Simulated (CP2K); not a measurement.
# C2H3ClFNSi (SMILES F[Si]1(Cl)CC=N1) at IPEA1-xTB

What is the vertical ionisation energy of C2H3ClFNSi at IPEA1-xTB? 

Program for the calculation: CP2K 2026.2.

4 further runs of the same task are left out: 2 that didn't finish, 2 set aside as unsound or not needed.

### Step 1. Starting point

C2H3ClFNSi has 9 atoms, charge 0, and is taken as a singlet. As SMILES, `F[Si]1(Cl)CC=N1`. Geometry: relaxed at GFN2-xTB.

Bond lengths: F1–Si2 1.612 Å, Si2–Cl3 1.986 Å, Si2–C4 1.923 Å, C4–C5 1.499 Å, Si2–N6 1.785 Å, C5–N6 1.279 Å, C4–H7 1.088 Å, C4–H8 1.087 Å, C5–H9 1.079 Å. Some angles: F1–Si2–Cl3 107.2°, F1–Si2–C4 113.1°, F1–Si2–N6 112.7°, Cl3–Si2–C4 124.8°, Cl3–Si2–N6 120.8°, C4–Si2–N6 75.6°, Si2–C4–C5 81.3°, C4–C5–N6 109.8°, Si2–N6–C5 93.2°, Si2–C4–H7 118.5°.

### Step 2. A single-point energy at IPEA1-xTB

Input file qs.inp:

```
&GLOBAL
  PROJECT qs
  RUN_TYPE ENERGY
  PRINT_LEVEL MEDIUM
&END GLOBAL

&FORCE_EVAL
  METHOD QS
  &DFT
    &QS
      METHOD XTB
      EPS_DEFAULT 1.0E-10
      &XTB
        GFN_TYPE TBLITE
        &TBLITE
          METHOD IPEA1
        &END TBLITE
        CHECK_ATOMIC_CHARGES F
      &END XTB
    &END QS
    &POISSON
      PERIODIC NONE
      POISSON_SOLVER ANALYTIC
    &END POISSON
    &SCF
      SCF_GUESS ATOMIC
      EPS_SCF 1.0E-07
      MAX_SCF 150
      ADDED_MOS 2
      &DIAGONALIZATION
        ALGORITHM STANDARD
      &END DIAGONALIZATION
      &MIXING
        METHOD DIRECT_P_MIXING
        ALPHA 0.4
      &END MIXING
      &SMEAR ON
        METHOD FERMI_DIRAC
        ELECTRONIC_TEMPERATURE [K] 300
      &END SMEAR
    &END SCF
    &PRINT
      &MOMENTS
        PERIODIC F
        REFERENCE COM
        MAX_MOMENT 1
      &END MOMENTS
      &MO ON
        ENERGIES T
        OCCUPATION_NUMBERS T
        NDIGITS 6
        &EACH
          QS_SCF 0
        &END EACH
        ADD_LAST NUMERIC
      &END MO
      &HIRSHFELD OFF
      &END HIRSHFELD
    &END PRINT
  &END DFT
  &SUBSYS
    &CELL
      ABC 20.6 19.5 19
      PERIODIC NONE
    &END CELL
    &COORD
      F      0.809820    -2.138170     0.628910
      Si     0.945430    -0.568650     0.286030
      Cl     2.866700    -0.209910    -0.066490
      C     -0.508320     0.098590    -0.781160
      C     -0.858980     0.760360     0.516780
      N      0.013610     0.464630     1.404140
      H     -1.261360    -0.604360    -1.129660
      H     -0.299710     0.802900    -1.583080
      H     -1.707190     1.394600     0.724530
    &END COORD
    &TOPOLOGY
      &CENTER_COORDINATES
      &END CENTER_COORDINATES
    &END TOPOLOGY
  &END SUBSYS
&END FORCE_EVAL
```

The run is started by

```console
$ OMP_NUM_THREADS=1 cp2k.psmp -i qs.inp -o qs.out
```

The log of the run (excerpt; [...] marks lines left out):

```text
CP2K| version string:                                       CP2K version 2026.2
[...]
 GLOBAL| Method name                                                        CP2K
[...]
 GLOBAL| Run type                                                         ENERGY
[...]
                             - Atoms:                                          9
[...]
                             - Spherical basis functions:                     44
[...]
 Number of electrons:                                                         34
[...]
  *** SCF run converged in    20 steps ***
[...]
  Fermi energy:                                                -0.27001727070116
[...]
 TB_DIPOLE| Moment [Debye]         -0.69710824       0.89120180      -1.82118611
 TB_DIPOLE| Derivative [a.u.]       0.00000000       0.00000000       0.00000000
[...]
 ENERGY| Total FORCE_EVAL ( QS ) energy [hartree]            -22.115766248523553
[...]
```

Run time: 0.22 s. Hardware: 1 thread of Arm Neoverse V2, shared host.

### Step 3. The doublet cation at the same level

Input file job.inp:

```
&FORCE_EVAL
  METHOD Quickstep
  &DFT
    CHARGE 1
    MULTIPLICITY 2
    LSD T
    # Quickstep
    &QS
      METHOD XTB
      EPS_DEFAULT 1.0E-10
      &XTB
        GFN_TYPE TBLITE
        &TBLITE
          METHOD IPEA1
        &END TBLITE
        CHECK_ATOMIC_CHARGES F
      &END XTB
    &END QS
    &POISSON
      PERIODIC NONE
      POISSON_SOLVER ANALYTIC
    &END POISSON
    &SCF
      SCF_GUESS ATOMIC
      EPS_SCF 1.0E-07
      MAX_SCF 150
      ADDED_MOS 2
      &DIAGONALIZATION
        ALGORITHM STANDARD
      &END DIAGONALIZATION
      &MIXING
        METHOD DIRECT_P_MIXING
        ALPHA 0.4
      &END MIXING
      &SMEAR ON
        METHOD FERMI_DIRAC
        ELECTRONIC_TEMPERATURE [K] 300
      &END SMEAR
    &END SCF
    &PRINT
      &MOMENTS
        PERIODIC F
        REFERENCE COM
        MAX_MOMENT 1
      &END MOMENTS
      &MO ON
        ENERGIES T
        OCCUPATION_NUMBERS T
        NDIGITS 6
        &EACH
          QS_SCF 0
        &END EACH
        ADD_LAST NUMERIC
      &END MO
      &HIRSHFELD OFF
      &END HIRSHFELD
    &END PRINT
  &END DFT
  &SUBSYS
    # box in angstrom
    &CELL
      ABC [angstrom] 20.6 19.5 19
      PERIODIC NONE
    &END CELL
    &COORD
      F      0.809820    -2.138170     0.628910
      Si     0.945430    -0.568650     0.286030
      Cl     2.866700    -0.209910    -0.066490
      C     -0.508320     0.098590    -0.781160
      C     -0.858980     0.760360     0.516780
      N      0.013610     0.464630     1.404140
      H     -1.261360    -0.604360    -1.129660
      H     -0.299710     0.802900    -1.583080
      H     -1.707190     1.394600     0.724530
    &END COORD
    &TOPOLOGY
      &CENTER_COORDINATES
      &END CENTER_COORDINATES
    &END TOPOLOGY
  &END SUBSYS
&END FORCE_EVAL

&GLOBAL
  PROJECT_NAME job
  RUN_TYPE ENERGY
  PRINT_LEVEL MEDIUM
&END GLOBAL
```

The run is started by

```console
$ OMP_NUM_THREADS=1 cp2k.psmp -i job.inp -o job.out
```

The log of the run (excerpt; [...] marks lines left out):

```text
CP2K| version string:                                       CP2K version 2026.2
[...]
 GLOBAL| Method name                                                        CP2K
[...]
 GLOBAL| Run type                                                         ENERGY
[...]
                             - Atoms:                                          9
[...]
                             - Spherical basis functions:                     44
[...]
 Number of electrons:                                                         17
[...]
  *** SCF run converged in    27 steps ***
[...]
  Fermi energy:                                                -0.60246138768309
[...]
 TB_DIPOLE| Moment [Debye]         -4.63278723       3.01356271      -2.01984629
 TB_DIPOLE| Derivative [a.u.]       0.00000000       0.00000000       0.00000000
[...]
 ENERGY| Total FORCE_EVAL ( QS ) energy [hartree]            -21.628251109151734
[...]
```

Run time: 0.26 s. Hardware: 1 thread of Arm Neoverse V2, shared host.

### Step 4. Summary of results

Level: IPEA1-xTB.

| quantity | value |
| --- | --- |
| singlet C2H3ClFNSi: total energy | -22.11577 Eh |
| singlet C2H3ClFNSi: dipole moment (from atomic charges alone) | 2.14 D |
| singlet C2H3ClFNSi: HOMO energy | -10.45 eV |
| singlet C2H3ClFNSi: LUMO energy | -6.47 eV |
| singlet C2H3ClFNSi: HOMO–LUMO gap | 3.98 eV |
| doublet cation: total energy | -21.62825 Eh |
| doublet cation: HOMO energy (highest over α and β) | -16.72 eV |
| doublet cation: LUMO energy (lowest over α and β) | -16.07 eV |
| vertical ionisation energy (to the doublet cation) | 13.266 eV |

In words: Removing an electron at fixed nuclei costs 13.27 eV (306 kcal/mol). No empirical shift is applied, and without it xTB methods put this difference several eV too high. The dipole (singlet C2H3ClFNSi) comes from point charges on the atoms alone, without atomic dipoles, so it is partial.
